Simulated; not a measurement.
Al₂H₆SSi, SMILES [AlH2][S][AlH][SiH3], a geometry optimisation

Run with the program's Python interface.

Script `al2h6ssi_opt.py`:
```python
import warnings

import dft as az
from ase import Atoms
import numpy as np

warnings.simplefilter("ignore", az.DeckWarning)

atoms = Atoms(["Al", "S", "Al", "Si", "H", "H", "H", "H", "H", "H"], positions=[
    (-0.8068, 1.7604, -1.6044),
    (0.9541, 2.0653, -0.2839),
    (1.1825, -0.1739, -0.1219),
    (0.1184, -1.3481, 1.5592),
    (-0.6701, 1.6885, -3.2162),
    (-2.3073, 1.6835, -0.9674),
    (2.1656, -0.9567, -1.1445),
    (0.3877, -2.776, 1.4469),
    (-1.3954, -1.1287, 1.4246),
    (0.4545, -0.8654, 2.9105),
])
molecule = az.Crystal.molecule_from_ase(atoms)

base = molecule.calculation().basis(gaussian="cc-pVDZ").functional("b3lyp")
symbols = [site.symbol for site in molecule.cartesian_sites]
start = np.array([site.position_ang for site in molecule.cartesian_sites], dtype=float)
r = base.relax(force_tolerance=0.005).run().report
end = np.array(r["positions_ang"])

print(f"E = {r['free_energy_ev']:.6f} eV = {r['free_energy_ev'] / 27.211386246:.7f} Ha")
print("converged:", r["converged"], " doubts:", r["published_state_doubts"] or "none")

print("final positions (A) and the move of each atom")
for symbol, xyz, old in zip(symbols, end, start):
    print(f"{symbol:2s} {xyz[0]:10.5f} {xyz[1]:10.5f} {xyz[2]:10.5f}   {np.linalg.norm(xyz - old):7.4f}")

charges = r["charge_distribution"]
dipole = np.array(charges["dipole_moment_e_ang"]) * 4.803205
print("dipole (D): {:.3f} {:.3f} {:.3f}, length {:.3f}".format(*dipole, np.linalg.norm(dipole)))
print("atom  Mulliken   Lowdin")
for symbol, m, l in zip(symbols, charges["mulliken_charges_e"], charges["lowdin_charges_e"]):
    print(f"{symbol:4s} {m:9.3f} {l:8.3f}")
with open("al2h6ssi_opt.xyz", "w") as handle:
    handle.write(f"{len(symbols)}\nrelaxed Al2H6SSi\n")
    handle.writelines(f"{s:2s} {x:11.6f} {y:11.6f} {z:11.6f}\n" for s, (x, y, z) in zip(symbols, end))
```

```console
$ python al2h6ssi_opt.py
E = -32008.269361 eV = -1176.2822030 Ha
converged: True  doubts: none
final positions (A) and the move of each atom
Al   -1.01157    1.69297   -1.48727    0.2453
S     1.13361    1.22144   -1.76425    1.7134
Al    1.58949   -0.32758   -0.23193    0.4487
Si   -0.05220   -1.23662    1.37517    0.2746
H    -1.62415    2.78426   -2.45710    1.6392
H    -1.84872    0.95097   -0.36407    1.0540
H     3.10582   -0.80390   -0.27096    1.2924
H     0.60537   -2.26448    2.24991    0.9767
H    -1.20596   -1.89954    0.68407    1.0856
H    -0.60849   -0.16861    2.26933    1.4236
dipole (D): -0.656 -0.195 0.455, length 0.821
atom  Mulliken   Lowdin
Al       0.352   -0.036
S       -0.305    0.355
Al       0.338   -0.143
Si       0.058    0.149
H       -0.095   -0.073
H       -0.101   -0.063
H       -0.092   -0.072
H       -0.053   -0.043
H       -0.051   -0.037
H       -0.051   -0.037
```

It writes `al2h6ssi_opt.xyz`:
```text
10
relaxed Al2H6SSi
Al   -1.011566    1.692969   -1.487268
S     1.133609    1.221436   -1.764254
Al    1.589485   -0.327580   -0.231925
Si   -0.052204   -1.236621    1.375168
H    -1.624150    2.784256   -2.457104
H    -1.848717    0.950970   -0.364068
H     3.105818   -0.803905   -0.270964
H     0.605368   -2.264477    2.249908
H    -1.205957   -1.899539    0.684074
H    -0.608487   -0.168610    2.269333
```

Notes:
- Total energies depend on the basis set; only differences at equal settings carry meaning.
- The end point is the stationary point reached from this start; no frequency run checks that it is a minimum, and the basis set is modest.
- The Löwdin charges here are taken after orthogonalising the functions within each atom; they differ from plain Löwdin charges, and their signs can be unphysical.
- b3lyp holds the VWN-RPA fit, as in Gaussian; the form of ORCA and Turbomole is b3lyp5.
- It ran for 4.4 min on 1 thread of Arm Neoverse V2, with other jobs on the host, peak memory 0.32 GiB.

(Lines on the test bed's own set-up are left out of the output.)
